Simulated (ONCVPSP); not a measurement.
# An ONCV potential for Cu, from input to tests

Task: generate the file, and judge it by its errors in other configurations, its logarithmic derivatives, its ghosts and its cutoff.

The numbers are computed with ONCVPSP 4.0.1.1 (patched build) (LDA (Perdew-Wang 92), scalar-relativistic, spin-unpolarised reference atom).

### 1 Settings

The settings as typed:

| Property | Result |
| --- | --- |
| element | copper (Cu, Z = 29) |
| type | optimised norm-conserving Vanderbilt (ONCV) |
| frozen core | [Ne] |
| valence charge | 19 |
| reference configuration | 3s2 3p6 3d10 4s1 |
| partial waves | 3s+4s: rc 1.25 bohr, ncon 3, nbas 7, qcut 10.7 1/bohr, 2 projectors; 3p: rc 0.85 bohr, ncon 4, nbas 8, qcut 18.5 1/bohr, 2 projectors, debl 2.1 Ha; 3d: rc 1.25 bohr, ncon 4, nbas 8, qcut 15.3 1/bohr, 2 projectors, debl 1.1 Ha |
| local potential | polynomial inside 0.70 bohr (lpopt 5, dvloc0 0 Ha) |
| core correction | polynomial model core, fcfact 0.55 |

An earlier all-electron run gives the scale for the radii.

All-electron outer shells of the reference configuration (LDA (PZ), scalar-relativistic, ld1.x):

```csv
shell,level (eV),outermost node (bohr),outermost maximum (bohr)
2p,-916.44,–,0.16
3s,-114.15,0.29,0.61
3p,-72.03,0.26,0.62
3d,-5.32,–,0.60
4s,-4.87,0.89,2.24
4p,-0.79,0.98,3.52
```

### 2 Generation

File Cu.dat:

```
# ATOM AND REFERENCE CONFIGURATION
# atsym  z   nc   nv     iexc    psfile
  Cu 29.00    3    4  -001012      upf
#
#   n    l    f
    1    0    2.00
    2    0    2.00
    2    1    6.00
    3    0    2.00
    3    1    6.00
    3    2   10.00
    4    0    1.00
#
# PSEUDOPOTENTIAL AND OPTIMIZATION
# lmax
    2
#
#   l,   rc,      ep,       ncon, nbas, qcut
    0    1.25    0.00    3    7   10.70
    1    0.85    0.00    4    8   18.50
    2    1.25    0.00    4    8   15.30
#
# LOCAL POTENTIAL
# lloc, lpopt,  rc(5),   dvloc0
    4    5    0.70    0.00
#
# VANDERBILT-KLEINMAN-BYLANDER PROJECTORs
# l, nproj, debl
    0    2    0.90
    1    2    2.10
    2    2    1.10
#
# MODEL CORE CHARGE
# icmod, fcfact, rcfact
    1    0.55    0.00
#
# LOG DERIVATIVE ANALYSIS
# epsh1, epsh2, depsh
   -6.00    5.00    0.04
#
# OUTPUT GRID
# rlmax, drl
    6.00    0.01
#
# TEST CONFIGURATIONS
# ncnf
    4
# nvcnf
#   n    l    f
    4
    3    0    2.00
    3    1    6.00
    3    2   10.00
    4    0    0.00
#
    4
    3    0    2.00
    3    1    6.00
    3    2    9.00
    4    0    0.00
#
    4
    3    0    2.00
    3    1    6.00
    3    2    8.00
    4    0    0.00
#
    5
    3    0    2.00
    3    1    6.00
    3    2    9.00
    4    0    1.00
    4    1    1.00
#
```

Run with:

```console
$ oncvpsp.x < Cu.dat > Cu.out
```

What the program wrote to Cu.out (without the consistency checks and plot data):

```text
ONCVPSP  (Optimized Norm-Conservinng Vanderbilt PSeudopotential)
scalar-relativistic version 4.0.1.1, modified

#   n    l    f        energy (Ha)
    1    0    2.00    -3.2461996E+02
    2    0    2.00    -3.8968717E+01
    2    1    6.00    -3.3678021E+01
    3    0    2.00    -4.1949477E+00
    3    1    6.00    -2.6471307E+00
    3    2   10.00    -1.9566612E-01
    4    0    1.00    -1.7853985E-01

Reference configufation results
  iterations    39
  all-electron total energy (Ha)   -1.65226354D+03

Begin loop to  construct optimized pseudo wave functions
and semi-local pseudopoentials for all angular momenta

Calculating optimized projector #   1

 for l=   0

    Fraction of norm inside rc  0.958398
    Optimizing pswf for qcut=  10.71 a_B^-1,  ecut=  57.37 Ha
    Residual kinetic energy error=  3.42D-07 Ha

    Energy error per electron        Cutoff
         Ha          eV             Ha
         0.01000     0.27211       20.95
         0.00100     0.02721       34.39
         0.00010     0.00272       42.55
         0.00001     0.00027       48.71

Calculating optimized projector #   2

 for l=   0

    Fraction of norm inside rc  0.036845
    Optimizing pswf for qcut=  10.71 a_B^-1,  ecut=  57.37 Ha
    Residual kinetic energy error=  1.25D-07 Ha

    Energy error per electron        Cutoff
         Ha          eV             Ha
         0.01000     0.27211        8.88
         0.00100     0.02721       26.70
         0.00010     0.00272       38.36
         0.00001     0.00027       46.32

WARNING wellstate: negative energy specified for n= 4 l=  1
WARNING scattering state with energy  0.25000000
WARNING will be used for the first projector

   Wellstate for l =  1  n =  4
     eigenvalue =   0.2500
     asymptotic potential =   0.7500
     half-point radius =  3.4956

Calculating optimized projector #   1

 for l=   1

    Fraction of norm inside rc  0.682916
    Optimizing pswf for qcut=  18.51 a_B^-1,  ecut= 171.23 Ha
    Residual kinetic energy error=  2.45D-08 Ha

    Energy error per electron        Cutoff
         Ha          eV             Ha
         0.01000     0.27211       39.41
         0.00100     0.02721       90.52
         0.00010     0.00272      113.79
         0.00001     0.00027      132.00

Calculating optimized projector #   2

 for l=   1

    Fraction of norm inside rc  0.033895
    Optimizing pswf for qcut=  18.51 a_B^-1,  ecut= 171.23 Ha
    Residual kinetic energy error=  1.35D-09 Ha

    Energy error per electron        Cutoff
         Ha          eV             Ha
         0.01000     0.27211       24.84
         0.00100     0.02721       38.55
         0.00010     0.00272       90.98
         0.00001     0.00027      114.54

   Wellstate for l =  2  n =  4
     eigenvalue =   0.9043
     asymptotic potential =   1.4043
     half-point radius =  3.2452

Calculating optimized projector #   1

 for l=   2

    Fraction of norm inside rc  0.726828
    Optimizing pswf for qcut=  15.30 a_B^-1,  ecut= 117.00 Ha
    Residual kinetic energy error=  8.10D-06 Ha

    Energy error per electron        Cutoff
         Ha          eV             Ha
         0.01000     0.27211       65.54
         0.00100     0.02721       79.04
         0.00010     0.00272       90.45
         0.00001     0.00027      107.80

Calculating optimized projector #   2

 for l=   2

    Fraction of norm inside rc  0.101270
    Optimizing pswf for qcut=  15.30 a_B^-1,  ecut= 117.00 Ha
    Residual kinetic energy error=  9.29D-09 Ha

    Energy error per electron        Cutoff
         Ha          eV             Ha
         0.01000     0.27211       58.30
         0.00100     0.02721       73.61
         0.00010     0.00272       86.15
         0.00001     0.00027       96.39

Construct Vanderbilt / Kleinmman-Bylander projectors

B matrix Hermiticity error, ll=   0
   1   2    4.2434E-04

  Orthonormal projector coefficients  2.0006E+01  2.8617E+00

B matrix Hermiticity error, ll=   1
   1   2    3.5875E-04

  Orthonormal projector coefficients  1.3137E+01  1.5387E+00

B matrix Hermiticity error, ll=   2
   1   2    1.3813E-04

  Orthonormal projector coefficients -7.2969E+00 -2.8625E+00

Model core correction analysis
  based on d2Exc/dn_idn_j

d2excae - all-electron derivatives

   -4.087971D-02   -3.812403D-02   -2.667244D-02   -1.288107D-03
   -3.812414D-02   -3.643206D-02   -2.570602D-02   -1.238401D-03
   -2.667272D-02   -2.570621D-02   -2.036301D-02   -9.790131D-04
   -1.288129D-03   -1.238420D-03   -9.790227D-04   -8.274261D-05

d2excps - pseudofunction derivatives with no core correction

   -4.871901D-02   -4.092696D-02   -2.937276D-02   -1.798871D-03
   -4.092745D-02   -3.905078D-02   -2.913472D-02   -1.381509D-03
   -2.937314D-02   -2.913493D-02   -2.236065D-02   -1.037802D-03
   -1.799033D-03   -1.381532D-03   -1.037813D-03   -1.106810D-04

rms 2nd derivative error    2.813856E-03

Polynomial model core charge

d2excps - pseudofunction derivatives with core correction

   -3.746091D-02   -3.616208D-02   -2.698393D-02   -1.225068D-03
   -3.616206D-02   -3.631334D-02   -2.759469D-02   -1.147357D-03
   -2.698407D-02   -2.759486D-02   -2.145273D-02   -9.229409D-04
   -1.225083D-03   -1.147372D-03   -9.229502D-04   -8.128389D-05

rms 2nd derivative error    1.321637E-03

Pseudoatom total energy -195.504134

Diagnostic tests using Vanderbilt-Kleinman-Bylander pseudopotentials
  1 or more projectors used as specified by nproj input data

   l    rcore       rmatch      e in        delta e   norm test  slope test

   0   1.2513936   1.2893886  -4.1949477   0.0000090   1.0002388   1.0002181
   0   1.2513936   1.2893886  -0.1785398   0.0000057   1.0000499   1.0000336

   1   0.8533421   0.8792514  -2.6471307  -0.0000443   1.0002155   1.0002789
   1   0.8533421   0.8792514   0.2500000   0.0000495   1.0004793   1.0004793

   2   1.2513936   1.2893886  -0.1956661  -0.0000043   1.0001332   1.0001392
   2   1.2513936   1.2893886   0.9043339  -0.0000033   1.0002866   1.0002866

 Testing for bound ghosts
   n   l    E NL Schr. Eq   E Basis Diag.   E Cutoff

   1   0       -4.194939       -4.194934    121.50
   2   0       -0.178534       -0.011749    121.50

   2   1       -2.647175       -2.644704    415.25

   3   2       -0.195670       -0.187794    219.98

 Testing for highly-localized positive-energy ghosts
       l    <radius>/rc     E Basis Diag.   E Cutoff

Test configuration 0

   n   l     f        eae           eps        diff
   1   0  2.0000 -324.61996195
   2   0  2.0000  -38.96871653
   2   1  6.0000  -33.67802090
   3   0  2.0000   -4.19494765   -4.19493865    9.00D-06
   3   1  6.0000   -2.64713068   -2.64717500   -4.43D-05
   3   2 10.0000   -0.19566612   -0.19567038   -4.25D-06
   4   0  1.0000   -0.17853985   -0.17853411    5.73D-06

    Total energies and differences
      AE_ref= -1.65226354D+03  AE_tst= -1.65226354D+03  dif=  0.00D+00
      PS_ref= -1.95504134D+02  PS_tst= -1.95504134D+02  dif=  2.84D-14
      PSP excitation error= -2.84D-14

Test configuration 1

   n   l     f        eae           eps        diff
   1   0  2.0000 -324.93950587
   2   0  2.0000  -39.27851046
   2   1  6.0000  -33.98869132
   3   0  2.0000   -4.51415194   -4.51369176    4.60D-04
   3   1  6.0000   -2.96742625   -2.96696568    4.61D-04
   3   2 10.0000   -0.51474213   -0.51479214   -5.00D-05

    Total energies and differences
      AE_ref= -1.65226354D+03  AE_tst= -1.65195377D+03  dif=  3.10D-01
      PS_ref= -1.95504134D+02  PS_tst= -1.95194465D+02  dif=  3.10D-01
      PSP excitation error=  9.41D-05

Test configuration 2

   n   l     f        eae           eps        diff
   1   0  2.0000 -325.56606652
   2   0  2.0000  -39.91728589
   2   1  6.0000  -34.62600406
   3   0  2.0000   -5.13741963   -5.13775099   -3.31D-04
   3   1  6.0000   -3.58579148   -3.58597568   -1.84D-04
   3   2  9.0000   -1.10195248   -1.10188993    6.25D-05

    Total energies and differences
      AE_ref= -1.65226354D+03  AE_tst= -1.65115671D+03  dif=  1.11D+00
      PS_ref= -1.95504134D+02  PS_tst= -1.94397284D+02  dif=  1.11D+00
      PSP excitation error= -2.09D-05

Test configuration 3

psatom: WARNING lschvkbb convergence error n,l,iter=   3   2   3
ea(ii),et,emin,emax -1.956704E-01 -2.152374E-01 -2.152374E-01 -2.152374E-01
run_config: WARNING for fully non-local PS atom, stg. 1
 WARNING no output for configuration 4

Test configuration 4

   n   l     f        eae           eps        diff
   1   0  2.0000 -324.88816512
   2   0  2.0000  -39.25427274
   2   1  6.0000  -33.96159355
   3   0  2.0000   -4.46515840   -4.46560187   -4.43D-04
   3   1  6.0000   -2.91295545   -2.91346420   -5.09D-04
   3   2  9.0000   -0.43497308   -0.43452795    4.45D-04
   4   0  1.0000   -0.27092624   -0.27101059   -8.43D-05
   4   1  1.0000   -0.08295771   -0.08297531   -1.76D-05

    Total energies and differences
      AE_ref= -1.65226354D+03  AE_tst= -1.65200840D+03  dif=  2.55D-01
      PS_ref= -1.95504134D+02  PS_tst= -1.95249190D+02  dif=  2.55D-01
      PSP excitation error=  1.88D-04
```

It took 3 s on 1 thread of Intel Xeon 6975P-C, shared host.

The projector energies used in the p channel were -2.647, 0.250 Ha; the program set a typed value aside.

Partial waves on a coarse radial grid (AE all-electron, PS pseudo):

| r (bohr) | 3p AE | 3p PS |
| --- | --- | --- |
| 0.062 | -0.4266 | 0.0293 |
| 0.125 | -0.6560 | 0.1176 |
| 0.188 | -0.4622 | 0.2591 |
| 0.250 | -0.0698 | 0.4389 |
| 0.312 | 0.3490 | 0.6400 |
| 0.375 | 0.7100 | 0.8417 |
| 0.438 | 0.9735 | 1.0162 |
| 0.500 | 1.1370 | 1.1426 |
| 0.562 | 1.2206 | 1.2161 |
| 0.625 | 1.2420 | 1.2380 |
| 0.688 | 1.2178 | 1.2159 |
| 0.750 | 1.1641 | 1.1635 |
| 0.812 | 1.0923 | 1.0921 |
| 0.875 | 1.0093 | 1.0090 |
| 0.938 | 0.9222 | 0.9220 |
| 1.000 | 0.8368 | 0.8367 |
| 1.062 | 0.7543 | 0.7542 |
| 1.125 | 0.6751 | 0.6749 |
| 1.188 | 0.6015 | 0.6014 |
| 1.250 | 0.5349 | 0.5348 |
| 1.312 | 0.4744 | 0.4743 |
| 1.375 | 0.4188 | 0.4187 |
| 1.438 | 0.3689 | 0.3688 |
| 1.500 | 0.3250 | 0.3250 |
| 1.562 | 0.2860 | 0.2859 |
| 1.625 | 0.2507 | 0.2506 |

Densities times 4π (e/bohr³); a dash where the program caps the true core:

| r (bohr) | pseudo valence | true core | model core |
| --- | --- | --- | --- |
| 0.062 | 19.14 | – | 793.6 |
| 0.188 | 33.38 | – | 548.9 |
| 0.312 | 62.25 | 152.6 | 147.7 |
| 0.438 | 81.14 | 16.97 | 16.97 |
| 0.562 | 71.78 | 1.798 | 1.798 |
| 0.688 | 48.02 | 0.1786 | 0.1786 |
| 0.812 | 28.09 | 0.01828 | 0.01828 |
| 0.938 | 15.74 | 0.001822 | 0.001822 |
| 1.062 | 9.066 | 0.0001918 | 0.0001918 |
| 1.188 | 5.349 | 1.97e-05 | 1.97e-05 |
| 1.312 | 3.296 | 2.133e-06 | 2.133e-06 |
| 1.438 | 2.098 | 2.384e-07 | 2.384e-07 |
| 1.562 | 1.399 | 0 | 0 |

### 3 Transferability, from the output's test configurations

1 test gave no usable energy difference (3s2 3p6 3d8 4s0).

Energies count from the reference configuration 3s2 3p6 3d10 4s1; the error is all-electron less pseudo.

```csv
valence configuration,charge,ΔE all-electron (eV),error AE − PS (meV)
3s2 3p6 3d10 4s0,+1,8.429,+2.6
3s2 3p6 3d9 4s0,+2,30.118,-0.6
3s2 3p6 3d9 4s1 4p1,0,6.942,+5.1
```

### 4 Scattering by logarithmic derivatives

Taken from the files of the generation run. The phase is arctan(r·R′/R) of the radial function R, unwrapped, with energies in Ha. A pole is an energy at which the radial function vanishes at the test radius. The pseudo phase is shifted by a multiple of π to meet the all-electron one at the reference energy. Levels narrower than the energy grid can be missing from the poles. The last column is the largest difference on the grid between −0.5 and +0.5 Ha.

| channel | radius (bohr) | reference (Ha) | poles AE | poles PS | window around the reference with phases within 0.05 rad (Ha) | largest difference near zero (rad) |
| --- | --- | --- | --- | --- | --- | --- |
| s | 1.27 | -0.18 | -3.65 | -3.65 | the whole range | 0.000 |
| p | 0.86 | -2.65 | 1.92 | 1.92 | the whole range | 0.000 |
| d | 1.27 | -0.20 | 0.74 | 0.74 | the whole range | 0.000 |

Phases (rad) along the scan:

| E (Ha) | s AE | s PS | d AE | d PS |
| --- | --- | --- | --- | --- |
| -5.96 | 1.022 | 1.022 | 1.279 | 1.279 |
| -5.40 | 0.757 | 0.757 | 1.259 | 1.259 |
| -4.84 | -0.215 | -0.215 | 1.235 | 1.235 |
| -4.28 | -1.260 | -1.260 | 1.205 | 1.205 |
| -3.72 | -1.552 | -1.552 | 1.166 | 1.166 |
| -3.16 | -1.678 | -1.678 | 1.111 | 1.111 |
| -2.60 | -1.760 | -1.760 | 1.029 | 1.029 |
| -2.04 | -1.827 | -1.827 | 0.890 | 0.890 |
| -1.48 | -1.895 | -1.895 | 0.606 | 0.606 |
| -0.92 | -1.971 | -1.971 | -0.074 | -0.074 |
| -0.36 | -2.068 | -2.068 | -0.949 | -0.949 |
| 0.20 | -2.202 | -2.202 | -1.371 | -1.371 |
| 0.76 | -2.404 | -2.405 | -1.576 | -1.576 |
| 1.32 | -2.722 | -2.722 | -1.712 | -1.712 |
| 1.88 | -3.171 | -3.173 | -1.832 | -1.832 |
| 2.44 | -3.630 | -3.634 | -1.969 | -1.968 |
| 3.00 | -3.962 | -3.966 | -2.158 | -2.158 |
| 3.56 | -4.171 | -4.175 | -2.471 | -2.470 |
| 4.12 | -4.306 | -4.310 | -2.996 | -2.993 |
| 4.68 | -4.398 | -4.403 | -3.599 | -3.595 |

### 5 Convergence and ghost test

From the same output: the cutoffs (Ha) at which the residual kinetic energy of the hardest occupied pseudo-wave falls to 1 and 0.1 mHa per electron are 91 Ha and 114 Ha.

The program's own ghost test: no bound ghost flagged; no localised positive-energy state flagged.

Cutoff (Ha) at which the first wave of each channel reaches a given error (Ha per electron):

| error | s | p | d |
| --- | --- | --- | --- |
| 1.0e-02 | 20.9 | 39.4 | 65.5 |
| 3.2e-03 | 29.0 | 75.4 | 72.6 |
| 1.0e-03 | 34.4 | 90.5 | 79.0 |
| 3.2e-04 | 38.8 | 103.0 | 85.0 |
| 1.0e-04 | 42.6 | 113.8 | 90.4 |
| 3.2e-05 | 45.9 | 123.4 | 96.4 |
| 1.0e-05 | 48.7 | 132.0 | 107.8 |

### 6 What came out

```
                                                quantity                                                value
  cutoffs for 1 and 0.1 mHa per electron, occupied waves                                     91 Ha and 114 Ha
                                            bound ghosts                                           none found
                                          GHOST(+) flags                                   none at low energy
                            largest test error (AE − PS)  +5.1 meV, for 3s2 3p6 3d9 4s1 4p1 (1 test unsolved)
largest phase difference near zero energy, channels read                                            0.000 rad
 rms error of d²Exc/dn², without and with the model core                                    2.81 and 1.32 mHa
                 projector energies reset by the program                                  p: -2.647, 0.250 Ha
```

In words: By total energies transferability is good where solved: the largest error is 5.1 meV on 6.9 eV, for 3s2 3p6 3d9 4s1 4p1. Of the tests 1 gave no usable energy difference, which is a warning in itself. The potential is very hard: the looser tolerance needs 91 Ha. It is free of bound ghosts as far as tested. Near zero energy the phases of the channels with partial waves agree within 0.001 rad. All of this concerns the isolated atom, not yet a solid.
